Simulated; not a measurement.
# CdHg5O6: what a guessed cell relaxes into, part 2 of 3

Where does this trial cell of CdHg5O6 go when cell and atoms are let free?

DFT PBE, scalar-relativistic, plane waves, PAW. The steps go on from the part before.

**3. Rough relaxation on the coarse mesh**

Edit input.yaml of step 2 so:

```diff
@@ -31 +31,6 @@
   eigenvalues: true
+relax:
+  adjacent_minimum: "off"
+  f_tol: 0.04
+  max_steps: 70
+  cell: { stress_tol: 0.4 }
```

Started as:

```sh
> dft run input.yaml --threads 1 --pin off --max-ram 2560MiB --backend cpu --events-out ev --progress --plain --runs-dir out
```

What it wrote:

```text
Warning: RAYON_NUM_THREADS=1 ignored (pool sized by the plan → 1); use --threads N
Engine: dft, x86_64-unknown-linux-gnu
Pseudopotentials: kind: paw
Pseudopotential: Cd, paw, valence charge 20, recommended cutoff 420 eV (normal), Cd.paw
Pseudopotential: Hg, paw, valence charge 20, recommended cutoff 420 eV (normal), Hg.paw
Pseudopotential: O, paw, valence charge 6, recommended cutoff 420 eV (normal), O.paw
Functional definition: PBE
  parameter kappa = 0.804
  parameter beta = 0.06672455060314922
  exchange = pbe_x(kappa = kappa, mu = beta*pi^2/3)
  correlation = pbe_c(beta = beta)
Crystal: 12 atoms, lattice volume = 213.557 Å³
Basis set: ecut = 420 eV, 4189 PW (Γ), exchange–correlation on 50×50×216 points (8 copies of the dense FFT grid, shifted against one another)
Bands: 94, of which v1, the nominal top of the filled ones, is band 78 counted from 1 (77 counted from 0)
Symmetry: 16 space group operations
Space group: P4/mmm (ITA 123), of the structure as read, at distance tolerance 6.0e-5 Å
k-points: 10 of 36
Non-local potential: Cd, projectors of the file, l = 0: 3, l = 1: 2, l = 2: 2, l = 3: 1
Non-local potential: Hg, projectors of the file, l = 0: 3, l = 1: 2, l = 2: 2, l = 3: 1
Non-local potential: O, projectors of the file, l = 0: 2, l = 1: 2, l = 2: 1
PAW form: soft (Blöchl's): semilocal exchange-correlation on the pseudo side does not see the compensation charge
PAW one-centre angular grid: Cd, 590 points (default); XC on 64 Gauss nodes
PAW one-centre angular grid: Hg, 590 points (default); XC on 64 Gauss nodes
PAW one-centre angular grid: O, 110 points (default); XC on 64 Gauss nodes
Initial density: superposition of atomic densities (neutral atoms: chi_scale 0, normalization atom), corrected by the library's trained network
Initial wavefunctions: pseudopotential atomic-orbital guess
Functional: x = pbe(κ = 0.804, μ = 0.2195149727645171), c = pbe(β = 0.06672455060314922)
SCF iter   1: F=—  HF=-80712.794323 eV  |F-HF|=—  |Δ(HF+E_count)|=         —  Δρ=3.04e-3  dr2=9.60e-2  ethr=1.77e-3  ⟨swp⟩=5.0  Hψ=3076  notcnv=0  defer=9
preconditioner: auto → LDOS  [metal: Δε(μ)=0.027 eV  Ē_g=10.851 eV  σ=0.100 eV  W_gap=0.15  n_scr=68 (ndim 8)  ℏωp=26.4 eV  f_vac=0.027  D(μ)=3.66/eV (n_scr^D=20)  β→1.0]
SCF iter   2: F=—  HF=-80712.804631 eV  |F-HF|=—  |Δ(HF+E_count)|=   1.03e-2  Δρ=5.46e-3  dr2=1.36e-1  ethr=6.15e-5  ⟨swp⟩=1.6  Hψ=1109  notcnv=0  defer=22
SCF iter   3: F=—  HF=-80712.792594 eV  |F-HF|=—  |Δ(HF+E_count)|=   1.20e-2  Δρ=7.79e-4  dr2=1.21e-3  ethr=6.15e-5  ⟨swp⟩=2.0  Hψ=1170  notcnv=0  defer=22
SCF iter   4: F=—  HF=-80712.792599 eV  |F-HF|=—  |Δ(HF+E_count)|=   5.39e-6  Δρ=2.54e-4  dr2=2.79e-4  ethr=7.75e-7  ⟨swp⟩=2.0  Hψ=1577  notcnv=0  defer=13
SCF iter   5: F=—  HF=-80712.792556 eV  |F-HF|=—  |Δ(HF+E_count)|=   4.33e-5  Δρ=7.89e-5  dr2=1.69e-5  ethr=1.79e-7  ⟨swp⟩=2.0  Hψ=1331  notcnv=0  defer=13
SCF iter   6: F=—  HF=-80712.792083 eV  |F-HF|=—  |Δ(HF+E_count)|=   4.73e-4  Δρ=1.62e-5  dr2=3.31e-7  ethr=1.09e-8  ⟨swp⟩=2.0  Hψ=1325  notcnv=0  defer=13
SCF iter   7: F=-80712.792083 eV  HF=-80712.792083 eV  |F-HF|=4.61e-8  |Δ(HF+E_count)|=   9.56e-8  Δρ=5.49e-6  dr2=6.38e-8  ethr=6.41e-11  ⟨swp⟩=8.9  Hψ=3901  notcnv=0
SCF 1 converged in 7 iterations: F = -80712.792083 eV  dr2 = 6.38e-8
relax step   1: F+E_penalty+E_count = -80712.79208291 eV  Δ(F+E_penalty+E_count) = +0.000e0 eV  max|allowed force component| = 1.628e-1 eV/Å  Δτ_max = 0.0000 Å  P = -13.415 GPa  Ω = 213.557 Å³  (7 SCF iters, dr2 threshold 1.00e-7 eV, accepted)
Crystal: 12 atoms, lattice volume = 184.002 Å³
Basis set: ecut = 420 eV, 3589 PW (Γ), exchange–correlation on 50×50×216 points (8 copies of the dense FFT grid, shifted against one another)
Initial density: handed on by an earlier stage of this run
Initial wavefunctions: those handed on with the density
iter 1 solved again at ethr=5.33e-4 eV; its pass at ethr=3.10e-3 eV (dr2=8.31e-1 eV) is discarded
SCF iter   1: F=—  HF=-80714.711378 eV  |F-HF|=—  |Δ(HF+E_count)|=         —  Δρ=1.03e-2  dr2=8.27e-1  ethr=5.33e-4  ⟨swp⟩=1.6  Hψ=3914  notcnv=0
preconditioner: auto → Resta (q_TF=auto, 2.654 Å⁻¹)  ε∞=6.9  [insulator: Δε(μ)=0.155 eV  Ē_g=11.705 eV  σ=0.100 eV  W_gap=0.61  n_scr=60 (ndim 8)  ℏωp=28.4 eV  f_vac=0.000  D(μ)=1.31/eV (n_scr^D=4)  ε∞_Penn≈6.9]
SCF iter   2: F=—  HF=-80714.656569 eV  |F-HF|=—  |Δ(HF+E_count)|=   5.48e-2  Δρ=5.32e-3  dr2=2.17e-1  ethr=5.30e-4  ⟨swp⟩=2.1  Hψ=980  notcnv=0
preconditioner: auto → Kerker (q_TF=auto, 2.654 Å⁻¹)  [metal: Δε(μ)=0.040 eV  Ē_g=11.701 eV  σ=0.100 eV  W_gap=0.22  n_scr=60 (ndim 8)  ℏωp=28.4 eV  f_vac=0.001  D(μ)=2.77/eV (n_scr^D=6)]
SCF iter   3: F=—  HF=-80714.638557 eV  |F-HF|=—  |Δ(HF+E_count)|=   1.80e-2  Δρ=2.35e-3  dr2=2.65e-2  ethr=1.39e-4  ⟨swp⟩=1.0  Hψ=1090  notcnv=0
SCF iter   4: F=—  HF=-80714.637013 eV  |F-HF|=—  |Δ(HF+E_count)|=   1.54e-3  Δρ=9.59e-4  dr2=5.74e-3  ethr=1.70e-5  ⟨swp⟩=1.0  Hψ=840  notcnv=0
SCF iter   5: F=—  HF=-80714.636366 eV  |F-HF|=—  |Δ(HF+E_count)|=   6.47e-4  Δρ=3.62e-4  dr2=1.95e-3  ethr=3.68e-6  ⟨swp⟩=1.0  Hψ=840  notcnv=0
SCF iter   6: F=—  HF=-80714.636061 eV  |F-HF|=—  |Δ(HF+E_count)|=   3.05e-4  Δρ=1.68e-4  dr2=2.48e-4  ethr=1.25e-6  ⟨swp⟩=2.0  Hψ=955  notcnv=0
SCF iter   7: F=—  HF=-80714.635726 eV  |F-HF|=—  |Δ(HF+E_count)|=   3.35e-4  Δρ=6.79e-5  dr2=2.32e-5  ethr=1.59e-7  ⟨swp⟩=2.4  Hψ=1309  notcnv=0
SCF iter   8: F=—  HF=-80714.635726 eV  |F-HF|=—  |Δ(HF+E_count)|=   3.17e-7  Δρ=2.06e-5  dr2=1.72e-6  ethr=1.49e-8  ⟨swp⟩=2.0  Hψ=1547  notcnv=0
SCF iter   9: F=-80714.635726 eV  HF=-80714.635726 eV  |F-HF|=2.61e-8  |Δ(HF+E_count)|=   5.55e-7  Δρ=6.18e-6  dr2=1.28e-7  ethr=7.69e-10  ⟨swp⟩=9.0  Hψ=3619  notcnv=0
SCF 2 converged in 9 iterations: F = -80714.635726 eV  dr2 = 1.28e-7
relax step   2: F+E_penalty+E_count = -80714.63572618 eV  Δ(F+E_penalty+E_count) = -1.844e0 eV  max|allowed force component| = 1.757e-1 eV/Å  Δτ_max = 0.0176 Å  P = -4.079 GPa  Ω = 184.002 Å³  energy of the carried Pulay correction = +7.816e-2 eV  (9 SCF iters, dr2 threshold 1.20e-6 eV, accepted)
Crystal: 12 atoms, lattice volume = 173.344 Å³
Basis set: ecut = 420 eV, 3405 PW (Γ), exchange–correlation on 50×50×216 points (8 copies of the dense FFT grid, shifted against one another)
iter 1 solved again at ethr=1.25e-4 eV; its pass at ethr=3.10e-3 eV (dr2=1.94e-1 eV) is discarded
SCF iter   1: F=—  HF=-80714.772498 eV  |F-HF|=—  |Δ(HF+E_count)|=         —  Δρ=7.54e-3  dr2=1.94e-1  ethr=1.25e-4  ⟨swp⟩=1.7  Hψ=3889  notcnv=0
preconditioner: auto → Kerker (q_TF=auto, 2.681 Å⁻¹)  [metal: Δε(μ)=0.038 eV  Ē_g=12.083 eV  σ=0.100 eV  W_gap=0.21  n_scr=60 (ndim 8)  ℏωp=29.3 eV  f_vac=0.000  D(μ)=2.72/eV (n_scr^D=6)]
SCF iter   2: F=—  HF=-80714.762380 eV  |F-HF|=—  |Δ(HF+E_count)|=   1.01e-2  Δρ=3.86e-3  dr2=8.86e-2  ethr=1.24e-4  ⟨swp⟩=1.0  Hψ=940  notcnv=0
SCF iter   3: F=—  HF=-80714.757249 eV  |F-HF|=—  |Δ(HF+E_count)|=   5.13e-3  Δρ=7.52e-4  dr2=1.75e-2  ethr=5.68e-5  ⟨swp⟩=1.0  Hψ=940  notcnv=0
SCF iter   4: F=—  HF=-80714.756032 eV  |F-HF|=—  |Δ(HF+E_count)|=   1.22e-3  Δρ=4.75e-4  dr2=5.62e-3  ethr=1.12e-5  ⟨swp⟩=1.0  Hψ=940  notcnv=0
SCF iter   5: F=—  HF=-80714.755484 eV  |F-HF|=—  |Δ(HF+E_count)|=   5.48e-4  Δρ=3.28e-4  dr2=9.79e-4  ethr=3.60e-6  ⟨swp⟩=1.0  Hψ=1090  notcnv=0  defer=1
SCF iter   6: F=—  HF=-80714.755104 eV  |F-HF|=—  |Δ(HF+E_count)|=   3.81e-4  Δρ=1.23e-4  dr2=7.86e-5  ethr=6.28e-7  ⟨swp⟩=1.9  Hψ=953  notcnv=0  defer=1
SCF iter   7: F=—  HF=-80714.755116 eV  |F-HF|=—  |Δ(HF+E_count)|=   1.22e-5  Δρ=4.36e-5  dr2=3.49e-6  ethr=5.04e-8  ⟨swp⟩=2.2  Hψ=1328  notcnv=0  defer=1
SCF iter   8: F=-80714.755117 eV  HF=-80714.755117 eV  |F-HF|=4.18e-8  |Δ(HF+E_count)|=   1.36e-6  Δρ=1.10e-5  dr2=2.95e-7  ethr=7.69e-10  ⟨swp⟩=8.1  Hψ=3748  notcnv=0
SCF 3 converged in 8 iterations: F = -80714.755117 eV  dr2 = 2.95e-7
relax step   3: F+E_penalty+E_count = -80714.75511710 eV  Δ(F+E_penalty+E_count) = -1.194e-1 eV  max|allowed force component| = 5.608e-2 eV/Å  Δτ_max = 0.0514 Å  P = +2.385 GPa  Ω = 173.344 Å³  energy of the carried Pulay correction = +1.093e-1 eV  (8 SCF iters, dr2 threshold 1.20e-6 eV, accepted)
[... 14 lines left out ...]
relax step   4: F+E_penalty+E_count = -80714.77754772 eV  Δ(F+E_penalty+E_count) = -2.243e-2 eV  max|allowed force component| = 5.997e-2 eV/Å  Δτ_max = 0.0176 Å  P = -0.040 GPa  Ω = 176.951 Å³  energy of the carried Pulay correction = +9.856e-2 eV  (8 SCF iters, dr2 threshold 1.20e-6 eV, accepted)
[... 12 lines left out ...]
relax step   5: F+E_penalty+E_count = -80714.78068833 eV  Δ(F+E_penalty+E_count) = -3.141e-3 eV  max|allowed force component| = 2.410e-2 eV/Å  Δτ_max = 0.0087 Å  P = +0.044 GPa  Ω = 176.899 Å³  energy of the carried Pulay correction = +9.871e-2 eV  (7 SCF iters, dr2 threshold 2.25e-7 eV, accepted)
[... 11 lines left out ...]
relax step   6: F+E_penalty+E_count = -80714.74040158 eV  Δ(F+E_penalty+E_count) = +4.029e-2 eV  max|allowed force component| = 2.328e-2 eV/Å  Δτ_max = 0.0000 Å  P = -0.379 GPa  Ω = 176.899 Å³  stress off target by 4.72e-1 GPa  SCF on the basis re-selected at this cell (its energy is not comparable with the rows above)  (6 SCF iters)
[... 13 lines left out ...]
relax step   7: F+E_penalty+E_count = -80714.74378771 eV  Δ(F+E_penalty+E_count) = -3.386e-3 eV  max|allowed force component| = 8.781e-3 eV/Å  Δτ_max = 0.0138 Å  P = +0.098 GPa  Ω = 176.308 Å³  energy of the carried Pulay correction = +1.501e-3 eV  (7 SCF iters, dr2 threshold 5.57e-7 eV, accepted)
iter 1 solved again at ethr=8.65e-8 eV; its pass at ethr=3.10e-3 eV (dr2=1.35e-4 eV) is discarded
SCF iter   1: F=—  HF=-80714.742580 eV  |F-HF|=—  |Δ(HF+E_count)|=         —  Δρ=1.01e-4  dr2=1.27e-6  ethr=8.65e-8  ⟨swp⟩=3.0  Hψ=5314  notcnv=0
preconditioner: auto → Kerker (q_TF=auto, 2.673 Å⁻¹)  [metal: Δε(μ)=0.041 eV  Ē_g=11.969 eV  σ=0.100 eV  W_gap=0.22  n_scr=60 (ndim 8)  ℏωp=29.1 eV  f_vac=0.003  D(μ)=2.82/eV (n_scr^D=8)]
SCF iter   2: F=—  HF=-80714.742398 eV  |F-HF|=—  |Δ(HF+E_count)|=   1.82e-4  Δρ=5.12e-5  dr2=6.18e-7  ethr=8.16e-10  ⟨swp⟩=2.0  Hψ=1656  notcnv=0
SCF iter   3: F=—  HF=-80714.742428 eV  |F-HF|=—  |Δ(HF+E_count)|=   3.02e-5  Δρ=3.88e-6  dr2=2.23e-7  ethr=3.96e-10  ⟨swp⟩=2.4  Hψ=1220  notcnv=0
SCF iter   4: F=—  HF=-80714.742428 eV  |F-HF|=—  |Δ(HF+E_count)|=  9.60e-10  Δρ=2.35e-6  dr2=1.43e-7  ethr=1.43e-10  ⟨swp⟩=1.0  Hψ=940  notcnv=0
SCF iter   5: F=—  HF=-80714.742428 eV  |F-HF|=—  |Δ(HF+E_count)|=   5.47e-9  Δρ=1.80e-6  dr2=2.83e-8  ethr=9.14e-11  ⟨swp⟩=1.1  Hψ=943  notcnv=0
SCF iter   6: F=-80714.742428 eV  HF=-80714.742428 eV  |F-HF|=2.47e-9  |Δ(HF+E_count)|=   3.77e-9  Δρ=1.05e-6  dr2=4.00e-9  ethr=4.92e-12  ⟨swp⟩=2.6  Hψ=2698  notcnv=0
SCF 8 converged in 6 iterations: F = -80714.742428 eV  dr2 = 4.00e-9
relax step   8: F+E_penalty+E_count = -80714.74242813 eV  Δ(F+E_penalty+E_count) = +1.360e-3 eV  max|allowed force component| = 9.279e-3 eV/Å  Δτ_max = 0.0000 Å  P = +0.091 GPa  Ω = 176.308 Å³  stress off target by 9.58e-2 GPa  SCF on the basis re-selected at this cell (its energy is not comparable with the rows above)  (6 SCF iters)
basis re-selected at this cell: Δ(F+E_penalty+E_count) = +1.360e-3 eV, ΔP = -0.007 GPa vs the last step (what re-selecting the basis moved, of the pressure what is left beyond the Pulay correction that the steps carried, after the strain that the cell walked since its last selection, with what the two solves' SCF thresholds leave and, on support functions, any second-order correction that the steps lacked; it is no measure of the basis error at this ecutwfc). This SCF's stress stands 9.58e-2 GPa from its target on what of the cell is left free (relax.cell.stress_tol is 4.00e-1 GPa) and its largest allowed force component is 9.28e-3 eV/Å (relax.f_tol is 4.00e-2 eV/Å): within both
SCF converged after 6 iterations
Free energy (F): -80714.742428 eV
Harris-Foulkes:  -80714.742428 eV  (|F-HF|=2.47e-9)
Internal energy: -80714.728332 eV  (E = F + TS)
E sigma→0 (E₀):  -80714.735380 eV
Entropy (-TS):   -0.014096 eV (-1.175 meV/atom)
Fermi energy:    12.459128 eV
--- Per-component energies (eV) ---
  E_band       = -2254.466436
  E_kinetic    = 4548.553815
  E_local      = -16724.621674  (includes V_loc(G=0)·N_el)
  E_nonlocal   = 702.024076
  E_hartree    = 7128.938522
  E_xc         = -1710.373749
  E_vxc        = -2083.428365  (∫ρ·V_xc dr)
  E_paw        = -54752.348612  (= ΣΔE_a)
  E_vpaw       = -2954.888826  (= ΣTr[D̂ρ^β])
  E_aug_tail   = 0.018165  (compensation charges beyond the density's cutoff)
  E_ewald      = -19906.918876
  E_smearing   = -0.014096  (= −TS)
  E_closure    = 0.000000  (closes the sum)
  Σ components = -80714.742428   (vs F -80714.742428, Δ=0.00e0)
--- Forces (eV/Å), atoms counted from 1 ---
  atom   1  Cd     0.00000000     0.00000000     0.00000000
  atom   2  Hg    -0.00000000    -0.00000000     0.00000000
  atom   3  Hg     0.00000000     0.00000000    -0.00423835
  atom   4  Hg     0.00000000     0.00000000     0.00927879
  atom   5  Hg     0.00000000     0.00000000    -0.00927879
  atom   6  Hg     0.00000000     0.00000000     0.00423835
  atom   7  O      0.00000000     0.00000000     0.00641783
  atom   8  O      0.00000000     0.00000000    -0.00661783
  atom   9  O      0.00000000    -0.00000000     0.00000000
  atom  10  O      0.00000000     0.00000000     0.00661783
  atom  11  O      0.00000000     0.00000000    -0.00641783
  atom  12  O      0.00000000     0.00000000     0.00000000
  max |Σ_I F_I| component: 3.71e-29 eV/Å
--- Stress (GPa, compression-positive) ---
        0.088680       0.000000       0.000000
        0.000000       0.088680       0.000000
        0.000000       0.000000       0.095755
  P = ⅓ Tr σ = 0.0910 GPa (0.910 kbar)
--- Band table (eV; the first three rows and the last of 10) ---
  k-point 0: bands = ["-100.8946", "-100.8941", "-100.8941", "-100.8118", "-100.8118", "-88.3301", "-49.4282", "-49.4154", "-49.4154", "-49.4013", "-49.4013", "-49.4002", "-49.4002", "-49.3992", "-49.3982", "-49.3982", "-49.3950", "-49.3916", "-49.3231", "-49.3231", "-49.3230", "-49.3230", "-49.3030", "-49.3028", "-5.0927", "-4.9535", "-4.8831", "-4.7106", "-4.6797", "-4.3353", "5.2908", "5.5141", "5.6811", "5.6811", "5.8397", "6.2413", "6.3398", "6.4591", "6.4911", "6.5215", "6.5266", "6.5970", "6.6673", "6.8929", "6.8929", "6.9876", "6.9876", "7.0194", "7.2200", "7.2200", "7.2222", "7.2851", "7.3571", "7.3571", "7.3744", "7.4420", "7.4693", "7.5904", "7.5904", "7.6238", "8.1862", "8.9188", "9.0512", "9.1978", "9.2656", "9.8335", "9.8335", "10.1202", "10.1202", "10.1749", "10.2150", "10.2150", "10.4428", "10.4428", "10.4506", "10.4506", "10.7342", "10.8355", "10.8355", "12.9977", "13.0211", "13.4121", "14.2705", "15.1513", "19.2834", "19.7355", "20.1281", "23.6439", "23.7164", "23.7757", "24.3312", "24.3312", "24.5326", "24.5701"]
  k-point 1: bands = ["-100.8946", "-100.8941", "-100.8941", "-100.8118", "-100.8118", "-88.3300", "-49.4281", "-49.4167", "-49.4152", "-49.4032", "-49.4027", "-49.4009", "-49.4007", "-49.4001", "-49.3983", "-49.3983", "-49.3945", "-49.3919", "-49.3251", "-49.3250", "-49.3229", "-49.3229", "-49.3028", "-49.3027", "-4.9826", "-4.8547", "-4.7887", "-4.6393", "-4.6178", "-4.2816", "5.3113", "5.4853", "5.4997", "5.6441", "5.6745", "6.2087", "6.2432", "6.2946", "6.3648", "6.4483", "6.4640", "6.5364", "6.5926", "6.7260", "6.7296", "6.7730", "6.8226", "6.8741", "6.9046", "6.9527", "7.0628", "7.0807", "7.0955", "7.1770", "7.1919", "7.2250", "7.4003", "7.4327", "7.4947", "7.5775", "8.5026", "8.6317", "8.6675", "8.7401", "8.8569", "9.1817", "9.6225", "10.5713", "10.6680", "10.7177", "10.7867", "10.7975", "10.8147", "11.0287", "11.0307", "11.2030", "11.3125", "11.3621", "12.2110", "13.3503", "13.4846", "14.2474", "14.7764", "15.6739", "19.2455", "19.4536", "19.8503", "21.6696", "22.0861", "22.0955", "22.3364", "22.4565", "24.1866", "24.3118"]
  k-point 2: bands = ["-100.8945", "-100.8941", "-100.8940", "-100.8118", "-100.8118", "-88.3299", "-49.4279", "-49.4195", "-49.4150", "-49.4069", "-49.4069", "-49.4054", "-49.4001", "-49.3997", "-49.3984", "-49.3966", "-49.3940", "-49.3929", "-49.3291", "-49.3290", "-49.3226", "-49.3226", "-49.3026", "-49.3025", "-4.7298", "-4.6370", "-4.5852", "-4.5090", "-4.5005", "-4.1773", "5.1426", "5.1807", "5.3192", "5.4604", "5.6288", "5.6297", "5.6555", "5.8007", "5.9886", "6.0455", "6.1698", "6.1857", "6.2029", "6.2036", "6.2371", "6.3289", "6.3312", "6.4318", "6.4771", "6.6220", "7.1394", "7.1864", "7.2798", "7.3218", "7.3483", "7.3672", "7.4163", "7.4506", "7.4714", "7.4774", "8.3680", "8.5670", "8.6661", "8.6885", "8.9761", "9.2258", "9.7345", "10.7078", "11.2363", "11.4169", "11.6319", "11.7876", "11.8407", "11.9071", "11.9982", "12.0067", "12.0365", "12.0426", "14.1049", "14.4452", "14.7524", "15.8618", "16.0158", "16.7281", "17.9036", "18.1139", "19.2090", "19.5740", "19.7576", "19.9087", "21.7315", "21.8760", "22.0263", "22.4045"]
  k-point 9: bands = ["-100.8944", "-100.8939", "-100.8939", "-100.8116", "-100.8116", "-88.3297", "-49.4273", "-49.4203", "-49.4203", "-49.4091", "-49.4091", "-49.4076", "-49.4076", "-49.4051", "-49.4051", "-49.3948", "-49.3938", "-49.3938", "-49.3304", "-49.3304", "-49.3304", "-49.3304", "-49.3020", "-49.3020", "-4.5930", "-4.5725", "-4.5649", "-4.5334", "-4.5076", "-4.1491", "5.3877", "5.3877", "5.6148", "6.0388", "6.1665", "6.3240", "6.3240", "6.4255", "6.4255", "6.7224", "6.7664", "6.7707", "6.7707", "6.7778", "6.9129", "6.9129", "7.2938", "7.4888", "7.4888", "7.5697", "7.6903", "7.6904", "7.6944", "7.7543", "7.7607", "7.7669", "7.7671", "7.7715", "7.8167", "7.8270", "8.1519", "8.1519", "8.8405", "8.8405", "9.0096", "9.0096", "9.4720", "9.4720", "9.5299", "9.5299", "9.8819", "9.8819", "9.9445", "9.9658", "10.1755", "10.2038", "10.2088", "10.3649", "13.3699", "13.5814", "14.6012", "14.7095", "15.0226", "16.6195", "19.7195", "19.7195", "19.9598", "19.9598", "20.2375", "20.2375", "21.3160", "21.3160", "21.4275", "21.4275"]
--- Relaxed structure (6 steps of the walk, 6 accepted, 2 SCFs on fresh bases) ---
  F+E_penalty+E_count = -80714.74242813 eV   max|allowed force component| = 9.279e-3 eV/Å   (the final SCF, on the basis selected at the relaxed cell)
  cell:  # Å, volume = 176.3082 Å³
    - [3.4240142547998307, -1.6655452536714324e-33, 0.0]
    - [-1.6655452536714324e-33, 3.4240142547998302, 0.0]
    - [0.0, 0.0, 15.038392846513545]
  atoms:
    - { symbol: Cd, position: [0.5, 0.5, 0.5] }
    - { symbol: Hg, position: [7.135664689217002e-36, 8.150194053121144e-37, 4.96019401020633e-20] }
    - { symbol: Hg, position: [0.5, 0.5, 0.169057918246602] }
    - { symbol: Hg, position: [4.741545186112666e-36, -8.150194053121144e-37, 0.33686598371671517] }
    - { symbol: Hg, position: [-2.695506887360378e-36, 5.705135837184801e-36, 0.6631340162832847] }
    - { symbol: Hg, position: [0.5, 0.5, 0.8309420817533981] }
    - { symbol: O, position: [1.2025781121089688e-35, -8.150194053121144e-37, 0.16963075983316603] }
    - { symbol: O, position: [0.5, 0.5, 0.3397871007891588] }
    - { symbol: O, position: [3.671832216640515e-36, 8.150194053121144e-37, 0.5] }
    - { symbol: O, position: [0.5, 0.5, 0.6602128992108411] }
    - { symbol: O, position: [5.55656459142478e-36, -8.150194053121144e-37, 0.830369240166834] }
    - { symbol: O, position: [0.5, 0.5, 4.96019401020633e-20] }
```

It took 43 s on 1 thread of Intel Xeon 6975P-C (Granite Rapids), shared host; peak memory 0.56 GiB.

Step by step:

| step | E - E(step 1) (eV/cell) | largest force component (eV/Å) | pressure (GPa) | volume (Å³) |
| --- | --- | --- | --- | --- |
| 1 | 0.0000 | 0.1628 | -13.42 | 213.56 |
| 2 | -1.8436 | 0.1757 | -4.08 | 184.00 |
| 3 | -1.9630 | 0.0561 | 2.38 | 173.34 |
| 4 | -1.9855 | 0.0600 | -0.04 | 176.95 |
| 5 | -1.9886 | 0.0241 | 0.04 | 176.90 |
| 6 | -1.9483 | 0.0233 | -0.38 | 176.90 |
| 7 | -1.9517 | 0.0088 | 0.10 | 176.31 |
| 8 | -1.9503 | 0.0093 | 0.09 | 176.31 |

Step 1 is the start. Steps 6, 8 each repeat the geometry before them on a plane-wave basis chosen anew, so the energy can jump there without any move.

|  | before | after | change |
| --- | --- | --- | --- |
| a (Å) | 3.692 | 3.424 | -7.3 % |
| b (Å) | 3.692 | 3.424 | -7.3 % |
| c (Å) | 15.665 | 15.038 | -4.0 % |
| volume (Å³/atom) | 17.80 | 14.69 | -17.4 % |
| shortest distance (Å) | 2.611 | 2.409 | -7.7 % |
| space group (0.01 Å) | P4/mmm | P4/mmm | same |

The run keeps the 16 symmetry operations of the start, so it could not have lowered the symmetry.

(Continued in part 3 of 3.)
